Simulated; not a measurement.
# AlAs (singlet): inputs that go wrong at distance Al1–As2 = 4.045 Å

3 inputs are run for AlAs (singlet) as typed; the log has to tell whether the result can be used and what must change.

Computed with an electronic-structure code, Gaussian basis. Level: the settings change from run to run.

30 further runs of the same task are left out: 6 for a known fault of the program, 20 that didn't finish, 4 set aside as unsound or not needed.

### Step 1. The geometry

The geometry derives from a PBE0/def2-TZVP stationary point (not a proven minimum). One bond is set to the value named and the two fragments are kept rigid. No spin-orbit coupling is included. 

2 atoms, charge 0, spin multiplicity 1.

Atoms are counted from 1 here; the program's logs count them from 0.

No contacts short enough for the rule that draws bonds.

### Step 2. Input 1

in.yaml

```yaml
crystal:
  periodic: [false, false, false]
  atoms:
    - {symbol: Al, position_ang: [0.000000, 0.000000, 0.000000]}
    - {symbol: As, position_ang: [0.000000, 0.000000, 4.045000]}
basis:
  gaussian: {orbitals: aug-cc-pVDZ}
hamiltonian: {xc: pbe}
correlation: {method: sc_nevpt2, electrons: outside_noble_gas, active_space: {window: {electrons: 2, orbitals: 2}}}
```

On the command line:

```
$ dft run in.yaml --threads 1 --pin off --events-out ev --progress --plain --max-ram 2393MiB
```

Standard output:

```text
Error: invalid value for `correlation.active_space`: it starts from restricted Hartree–Fock orbitals; set hamiltonian.xc: hf without magnetization.spin_polarized
```

Wall time 0.03 s (1 thread of Arm Neoverse V1, shared host).

**Diagnosis.** The run was refused. An active space is asked on a functional's orbitals. Fix: start from Hartree-Fock.

### Step 3. Input 2

in.yaml

```yaml
crystal:
  periodic: [false, false, false]
  atoms:
    - {symbol: Al, position_ang: [0.000000, 0.000000, 0.000000]}
    - {symbol: As, position_ang: [0.000000, 0.000000, 4.045000]}
basis:
  gaussian: {orbitals: cc-pVDZ}
magnetization: {spin_polarized: false}
correlation: {method: sc_nevpt2, electrons: outside_noble_gas}
scf: {omitted_lower_state_checks: [cluster_reference]}
```

The command is unchanged.

Standard output:

```text
Error: this correlation method needs an active space: name one as the reference
```

Run time: 0.03 s. Hardware: 1 thread of Arm Neoverse V1, shared host.

Diagnosis: The run was refused. This method needs an active space and has none. Fix: add an active_space block.

### Step 4. Input 3

in.yaml

```yaml
crystal:
  periodic: [false, false, false]
  atoms:
    - {symbol: Al, position_ang: [0.000000, 0.000000, 0.000000]}
    - {symbol: As, position_ang: [0.000000, 0.000000, 4.045000]}
basis:
  gaussian: {orbitals: aug-cc-pVDZ}
hamiltonian: {xc: pbe}
correlation: {method: sc_nevpt2, electrons: valence, active_space: {window: {electrons: 2, orbitals: 2}}}
```

Launched as before.

Standard output:

```text
Error: invalid value for `correlation.active_space`: it starts from restricted Hartree–Fock orbitals; set hamiltonian.xc: hf without magnetization.spin_polarized
```

It took 0.03 s on 1 thread of Arm Neoverse V1, shared host.

What is wrong: The run was refused. An active space is asked on a functional's orbitals. To mend it, start from Hartree-Fock.

### Step 5. Summary

```
input                    level    ended                                                cause    time
    1  NEVPT2(2,2)/aug-cc-pVDZ  refused  an active space is asked on a functional's orbitals  0.03 s
    2      'sc_nevpt2'/cc-pVDZ  refused       this method needs an active space and has none  0.03 s
    3  NEVPT2(2,2)/aug-cc-pVDZ  refused  an active space is asked on a functional's orbitals  0.03 s
```

3 refused.
